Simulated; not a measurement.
**LaGa3Pd2: a short molecular-dynamics run**

Aim: set LaGa3Pd2 (a slab, 12 atoms, not relaxed) in motion for 20 steps of 1 fs at constant energy, with velocities drawn for 100 K, and see how temperature, energy and positions respond.

Method: DFT PBE, plane waves, PAW, scalar-relativistic, no spin polarisation.

## 1. The system as given

The cell holds 12 atoms (Ga6La2Pd4): a = 5.476 Å, b = 5.372 Å, c = 19.746 Å, α = 90.00°, β = 90.00°, γ = 121.82°.

Coordinates:

```xyz
12
Lattice="5.4759 0.0000 0.0000 -2.8324 -4.5644 0.0000 0.0000 0.0000 19.7458" Properties=species:S:1:pos:R:3 pbc="T T T"
Ga    4.0025   -2.1741    3.2568
Ga   -1.3598   -2.2304    7.2378
Ga    1.3970   -2.2190    3.1262
Ga    1.3519   -2.2947    7.2819
Ga   -0.1221   -4.4428    3.0644
Ga    0.0557   -4.3951    7.3743
La    2.5279   -4.5382    1.0608
La    0.0368   -0.0048    5.0724
Pd    2.6915   -1.4660    1.0994
Pd    2.8870   -1.4526    5.2754
Pd   -0.0846   -3.0359    1.1770
Pd   -0.1127   -3.0088    5.3291
```

## 2. Dynamics

Input file input.yaml:

```yaml
crystal:
  lattice:
    - [5.475931, 0.0, 0.0]
    - [-2.832354, -4.564378, 0.0]
    - [0.0, 0.0, 19.745832]
  atoms:
    - { symbol: Ga, position: [0.977292, 0.47632, 0.164934] }
    - { symbol: Ga, position: [0.004416, 0.488648, 0.366547] }
    - { symbol: Ga, position: [0.506567, 0.48615, 0.158323] }
    - { symbol: Ga, position: [0.506913, 0.502737, 0.368784] }
    - { symbol: Ga, position: [0.481151, 0.973353, 0.155194] }
    - { symbol: Ga, position: [0.508228, 0.962905, 0.373459] }
    - { symbol: La, position: [0.975914, 0.99427, 0.053725] }
    - { symbol: La, position: [0.007274, 0.001061, 0.256885] }
    - { symbol: Pd, position: [0.65765, 0.321183, 0.055676] }
    - { symbol: Pd, position: [0.691826, 0.318249, 0.267165] }
    - { symbol: Pd, position: [0.328589, 0.665135, 0.059605] }
    - { symbol: Pd, position: [0.320371, 0.659188, 0.269885] }
kpoints:
  mp_grid: { grid: [3, 3, 1] }
magnetization:
  spin_polarized: false
scf:
  occupations: { method: cold, width: 0.15 }
hamiltonian:
  pseudopotentials: { kind: paw }
  xc: pbe
basis:
  ecutwfc: 420
md:
  timestep: 1.0
  n_steps: 20
  ensemble: nve
  temperature: 100.0
  initial_velocities: maxwell_boltzmann
  seed: 36715
```

Launch:

```sh
$ dft run input.yaml --threads 2 --pin off --max-ram 2560MiB --backend cpu --events-out ev --progress --plain --runs-dir out
```

What it wrote (excerpt; [...] marks lines left out):

```text
Warning: md: disabling space-group detection — thermal motion breaks the input geometry's symmetry, so no spatial operation reduces the k-mesh or symmetrises the density; time reversal is kept, so that k and −k are solved as one point where they differ and the mesh holds both, and exact [...]
Warning: RAYON_NUM_THREADS=2 ignored (pool sized by the plan → 2); use --threads N
[...]
Pseudopotentials: kind: paw
Pseudopotential: Ga, paw, valence charge 13, recommended cutoff 420 eV (normal), Ga.paw
Pseudopotential: La, paw, valence charge 11, recommended cutoff 420 eV (normal), La.paw
Pseudopotential: Pd, paw, valence charge 18, recommended cutoff 420 eV (normal), Pd.paw
Functional definition: PBE
[...]
Crystal: 12 atoms, lattice volume = 493.532 Å³
Basis set: ecut = 420 eV, 9617 PW (Γ), exchange–correlation on 80×72×270 points (8 copies of the dense FFT grid, shifted against one another)
Bands: 104, of which v1, the nominal top of the filled ones, is band 86 counted from 1 (85 counted from 0)
Symmetry: 1 space group operations
k-points: 5 of 9 (time reversal used)
[...]
SCF iter   1: F=—  HF=-63093.546330 eV  |F-HF|=—  |Δ(HF+E_count)|=         —  Δρ=3.72e-3  dr2=1.70e0  ethr=1.77e-3  ⟨swp⟩=7.0  Hψ=2172  notcnv=0
[...]
md step     0: t =     0.00 fs  T =   100.0 K  F+E_penalty+E_count = -63093.46878128 eV  E_kin = 0.142186 eV  conserved = -63093.32659528 eV  (14 SCF iters)
[...]
md step     4: t =     4.00 fs  T =   103.9 K  F+E_penalty+E_count = -63093.47430383 eV  E_kin = 0.147704 eV  conserved = -63093.32659954 eV  (8 SCF iters)
[...]
md step     5: t =     5.00 fs  T =   109.3 K  F+E_penalty+E_count = -63093.48207108 eV  E_kin = 0.155467 eV  conserved = -63093.32660370 eV  (2 SCF iters)
SCF iter   1: F=—  HF=-63093.492289 eV  |F-HF|=—  |Δ(HF+E_count)|=         —  Δρ=2.52e-6  dr2=3.10e-8  ethr=6.98e-11  ⟨swp⟩=2.4  Hψ=656  notcnv=0  defer=8
```

## 3. The output, continued

Output, continued (excerpt; [...] marks lines left out):

```text
[...]
SCF iter   2: F=—  HF=-63093.492289 eV  |F-HF|=—  |Δ(HF+E_count)|=   2.21e-9  S|Δr|=    0.00e0  Δρ=2.57e-6  dr2=3.86e-8  ethr=1.80e-11  ⟨swp⟩=2.2  Hψ=1033  notcnv=0  defer=8
[...]
md step     6: t =     6.00 fs  T =   116.5 K  F+E_penalty+E_count = -63093.49228862 eV  E_kin = 0.165680 eV  conserved = -63093.32660901 eV  (3 SCF iters)
[...]
md step     9: t =     9.00 fs  T =   147.7 K  F+E_penalty+E_count = -63093.53670724 eV  E_kin = 0.210076 eV  conserved = -63093.32663095 eV  (2 SCF iters)
[...]
md step    12: t =    12.00 fs  T =   191.7 K  F+E_penalty+E_count = -63093.59916899 eV  E_kin = 0.272510 eV  conserved = -63093.32665944 eV  (3 SCF iters)
[...]
md step    15: t =    15.00 fs  T =   245.4 K  F+E_penalty+E_count = -63093.67555286 eV  E_kin = 0.348862 eV  conserved = -63093.32669128 eV  (3 SCF iters)
[...]
Free energy (F): -63093.821171 eV
[...]
E sigma→0 (E₀):  -63093.807683 eV
Entropy (-TS):   -0.040463 eV (-3.372 meV/atom)
Fermi energy:    4.244703 eV
[...]
--- Forces (eV/Å), atoms counted from 1 ---
  atom   1  Ga     0.32681275    -0.01736104    -1.02849105
  atom   2  Ga    -0.08279663     0.09277358     1.39482546
  atom   3  Ga    -0.24457740     0.03337296     0.10740722
  atom   4  Ga     0.56318572     0.63827424     0.55398888
  atom   5  Ga     0.06604051    -0.81760750     0.48231738
  atom   6  Ga    -0.24724689    -0.93599124     0.99536103
  atom   7  La     0.29952506     0.09209284    -0.70467324
  atom   8  La     0.12304477     0.37943530     0.90181641
[...]
--- MD trajectory: 20 steps, t = 0.0 → 20.0 fs ---
  final state: T = 347.7 K   F+E_penalty+E_count = -63093.82117051 eV   E_kin = 0.494428 eV
  conserved energy: peak-to-peak 1.481e-4 eV (1.234e-5 eV/atom) over 20.0 fs
```

Wall time 3.8 min (2 threads of Arm Neoverse V1, shared host); peak memory 1.1 GiB.

## 4. Frames and traces

One step in 2; energies are changes from step 0; msd is the mean square displacement from the start, the centre of mass held:

| time (fs) | T (K) | potential energy change (meV/atom) | total energy change (meV/atom) | msd Ga (Å²) | msd Pd (Å²) | msd La (Å²) |
| --- | --- | --- | --- | --- | --- | --- |
| 0.0 | 100 | 0.0 | 0.00 | 0.000 | 0.000 | 0.000 |
| 2.0 | 98 | 0.2 | 0.00 | 0.000 | 0.000 | 0.000 |
| 4.0 | 104 | -0.5 | 0.00 | 0.000 | 0.000 | 0.000 |
| 6.0 | 117 | -2.0 | 0.00 | 0.000 | 0.000 | 0.000 |
| 8.0 | 136 | -4.2 | 0.00 | 0.000 | 0.000 | 0.000 |
| 10.0 | 161 | -7.2 | 0.00 | 0.000 | 0.000 | 0.000 |
| 12.0 | 192 | -10.9 | -0.01 | 0.001 | 0.000 | 0.000 |
| 14.0 | 227 | -15.0 | -0.01 | 0.001 | 0.001 | 0.000 |
| 16.0 | 265 | -19.5 | -0.01 | 0.001 | 0.001 | 0.000 |
| 18.0 | 306 | -24.4 | -0.01 | 0.002 | 0.001 | 0.000 |
| 20.0 | 348 | -29.4 | -0.01 | 0.002 | 0.002 | 0.000 |

time (fs), T (K) and a bar:
```
      0.0        100 
      1.0         98 
      2.0         98 
      3.0        100 
      4.0        104 #
      5.0        109 #
      6.0        117 ##
      7.0        125 ###
      8.0        136 #####
      9.0        148 ######
     10.0        161 ########
     11.0        176 #########
     12.0        192 ###########
     13.0        209 #############
     14.0        227 ###############
     15.0        245 ##################
     16.0        265 ####################
     17.0        285 ######################
     18.0        306 #########################
     19.0        327 ###########################
     20.0        348 ##############################
```

## 5. Frames from the trajectory

Extended XYZ, with forces in eV/Å:

```xyz
12
Lattice="5.476 0.000 0.000 -2.832 -4.564 0.000 0.000 0.000 19.746" Properties=species:S:1:pos:R:3:forces:R:3 pbc="T T T" time_fs=2.0 T=98 dE=0.0024
Ga    4.000   -2.177    3.258    0.781   -0.332   -1.301
Ga   -1.356   -2.229    7.240   -0.353    0.283    2.011
Ga    1.394   -2.219    3.124   -0.590   -0.113    0.106
Ga    1.352   -2.297    7.285    0.769    0.727    0.777
Ga   -0.125   -4.440    3.065   -0.015   -0.550    0.933
Ga    0.059   -4.393    7.373   -0.186   -1.263    1.200
La    2.530   -4.539    1.062    0.454   -0.006   -0.650
La    0.036   -0.006    5.071    0.119    0.417    0.870
Pd    2.690   -1.464    1.097    0.066   -0.091   -0.543
Pd    2.889   -1.452    5.279   -1.360    0.622   -0.106
Pd   -0.085   -3.036    1.177   -0.282    0.666   -1.260
Pd   -0.113   -3.010    5.328    0.597   -0.360   -2.037
12
Lattice="5.476 0.000 0.000 -2.832 -4.564 0.000 0.000 0.000 19.746" Properties=species:S:1:pos:R:3:forces:R:3 pbc="T T T" time_fs=5.0 T=109 dE=-0.0133
Ga    3.997   -2.181    3.258    0.731   -0.291   -1.291
Ga   -1.351   -2.226    7.244   -0.332    0.272    1.970
Ga    1.390   -2.220    3.120   -0.546   -0.087    0.117
Ga    1.353   -2.299    7.289    0.772    0.744    0.752
Ga   -0.129   -4.437    3.066   -0.005   -0.618    0.912
Ga    0.064   -4.390    7.372   -0.199   -1.271    1.200
La    2.533   -4.541    1.064    0.432    0.006   -0.657
La    0.035   -0.007    5.070    0.127    0.417    0.873
Pd    2.688   -1.462    1.092    0.074   -0.089   -0.500
Pd    2.891   -1.451    5.283   -1.362    0.597   -0.126
Pd   -0.087   -3.035    1.175   -0.277    0.655   -1.270
Pd   -0.113   -3.013    5.324    0.584   -0.334   -1.980
12
Lattice="5.476 0.000 0.000 -2.832 -4.564 0.000 0.000 0.000 19.746" Properties=species:S:1:pos:R:3:forces:R:3 pbc="T T T" time_fs=8.0 T=136 dE=-0.0509
Ga    3.995   -2.186    3.256    0.667   -0.243   -1.264
Ga   -1.347   -2.222    7.252   -0.297    0.250    1.898
Ga    1.385   -2.221    3.117   -0.494   -0.061    0.124
Ga    1.354   -2.300    7.295    0.758    0.747    0.721
Ga   -0.133   -4.434    3.068    0.007   -0.677    0.867
Ga    0.068   -4.389    7.373   -0.211   -1.252    1.185
La    2.536   -4.542    1.065    0.408    0.020   -0.665
La    0.033   -0.007    5.070    0.132    0.414    0.877
Pd    2.686   -1.460    1.087    0.081   -0.085   -0.453
Pd    2.892   -1.450    5.288   -1.343    0.558   -0.151
Pd   -0.088   -3.033    1.173   -0.269    0.629   -1.262
Pd   -0.112   -3.015    5.319    0.563   -0.301   -1.876
12
Lattice="5.476 0.000 0.000 -2.832 -4.564 0.000 0.000 0.000 19.746" Properties=species:S:1:pos:R:3:forces:R:3 pbc="T T T" time_fs=10.0 T=161 dE=-0.0869
Ga    3.994   -2.189    3.254    0.618   -0.208   -1.238
Ga   -1.344   -2.220    7.258   -0.268    0.231    1.834
Ga    1.381   -2.222    3.115   -0.457   -0.043    0.126
Ga    1.356   -2.300    7.299    0.740    0.742    0.697
Ga   -0.136   -4.433    3.070    0.016   -0.710    0.824
Ga    0.071   -4.389    7.374   -0.219   -1.224    1.166
La    2.538   -4.543    1.065    0.391    0.030   -0.670
La    0.032   -0.008    5.070    0.134    0.410    0.880
Pd    2.684   -1.459    1.083    0.085   -0.082   -0.420
Pd    2.892   -1.448    5.291   -1.320    0.526   -0.170
Pd   -0.090   -3.032    1.171   -0.263    0.604   -1.246
Pd   -0.111   -3.017    5.315    0.544   -0.275   -1.783
12
Lattice="5.476 0.000 0.000 -2.832 -4.564 0.000 0.000 0.000 19.746" Properties=species:S:1:pos:R:3:forces:R:3 pbc="T T T" time_fs=12.0 T=192 dE=-0.1304
Ga    3.993   -2.192    3.252    0.565   -0.172   -1.205
Ga   -1.341   -2.217    7.265   -0.235    0.208    1.760
Ga    1.377   -2.222    3.113   -0.417   -0.027    0.126
Ga    1.358   -2.300    7.304    0.715    0.731    0.671
Ga   -0.139   -4.432    3.073    0.025   -0.740    0.771
Ga    0.074   -4.390    7.376   -0.226   -1.185    1.141
La    2.541   -4.544    1.066    0.373    0.042   -0.677
La    0.032   -0.008    5.070    0.134    0.406    0.884
Pd    2.683   -1.457    1.080    0.087   -0.078   -0.385
Pd    2.892   -1.447    5.293   -1.288    0.489   -0.190
Pd   -0.091   -3.030    1.168   -0.256    0.573   -1.223
Pd   -0.110   -3.019    5.310    0.522   -0.247   -1.673
12
Lattice="5.476 0.000 0.000 -2.832 -4.564 0.000 0.000 0.000 19.746" Properties=species:S:1:pos:R:3:forces:R:3 pbc="T T T" time_fs=15.0 T=245 dE=-0.2068
Ga    3.993   -2.197    3.246    0.480   -0.115   -1.147
Ga   -1.337   -2.213    7.278   -0.181    0.169    1.634
Ga    1.371   -2.223    3.110   -0.354   -0.002    0.122
Ga    1.362   -2.299    7.311    0.666    0.705    0.629
Ga   -0.143   -4.431    3.077    0.040   -0.776    0.676
Ga    0.077   -4.393    7.381   -0.235   -1.107    1.094
La    2.544   -4.546    1.066    0.346    0.059   -0.686
La    0.031   -0.008    5.071    0.132    0.397    0.891
Pd    2.681   -1.455    1.074    0.091   -0.071   -0.332
Pd    2.890   -1.444    5.298   -1.227    0.425   -0.222
Pd   -0.093   -3.028    1.164   -0.243    0.519   -1.175
Pd   -0.109   -3.022    5.301    0.486   -0.202   -1.482
12
Lattice="5.476 0.000 0.000 -2.832 -4.564 0.000 0.000 0.000 19.746" Properties=species:S:1:pos:R:3:forces:R:3 pbc="T T T" time_fs=18.0 T=306 dE=-0.2924
Ga    3.993   -2.203    3.240    0.389   -0.056   -1.078
Ga   -1.333   -2.209    7.292   -0.122    0.124    1.493
Ga    1.364   -2.224    3.107   -0.289    0.020    0.114
Ga    1.367   -2.297    7.320    0.607    0.668    0.584
Ga   -0.147   -4.432    3.083    0.056   -0.804    0.564
Ga    0.081   -4.397    7.386   -0.243   -1.010    1.037
La    2.548   -4.547    1.066    0.318    0.079   -0.697
La    0.030   -0.008    5.072    0.128    0.387    0.897
Pd    2.679   -1.453    1.068    0.092   -0.064   -0.279
Pd    2.888   -1.441    5.302   -1.153    0.353   -0.255
Pd   -0.096   -3.024    1.158   -0.229    0.456   -1.113
Pd   -0.107   -3.026    5.291    0.446   -0.152   -1.268
12
Lattice="5.476 0.000 0.000 -2.832 -4.564 0.000 0.000 0.000 19.746" Properties=species:S:1:pos:R:3:forces:R:3 pbc="T T T" time_fs=20.0 T=348 dE=-0.3524
Ga    3.994   -2.206    3.235    0.327   -0.017   -1.028
Ga   -1.331   -2.206    7.303   -0.083    0.093    1.395
Ga    1.359   -2.225    3.106   -0.245    0.033    0.107
Ga    1.370   -2.295    7.326    0.563    0.638    0.554
Ga   -0.150   -4.432    3.087    0.066   -0.818    0.482
Ga    0.083   -4.400    7.390   -0.247   -0.936    0.995
La    2.551   -4.548    1.065    0.300    0.092   -0.705
La    0.029   -0.008    5.073    0.123    0.379    0.902
Pd    2.678   -1.452    1.063    0.093   -0.060   -0.243
Pd    2.885   -1.439    5.304   -1.098    0.302   -0.277
Pd   -0.097   -3.022    1.154   -0.218    0.410   -1.066
Pd   -0.105   -3.028    5.284    0.419   -0.118   -1.116
```

## 6. Outcome

| quantity | value |
| --- | --- |
| length | 20 steps of 1 fs |
| temperature, first and last step | 100 and 348 K |
| temperature, second half | mean 249 K, from 161 to 348 K |
| potential energy, second half | -18 meV/atom from the start |
| largest change of the total energy | 0.01 meV/atom |
| mean square displacement, second half | Ga 0.001, Pd 0.001, La 0.000 Å² |
| bonds among non-metal atoms formed or broken | 0 |

In words: The total energy strays from its start by at most 0.01 meV/atom, under 0.1 % of the mean kinetic energy, which is good for a step of 1 fs. The farthest move is 0.08 Å, and the typical spacing of atoms 2.4 Å: no atom has changed site so far. 20 fs on 12 atoms is far too short and small for converged averages.
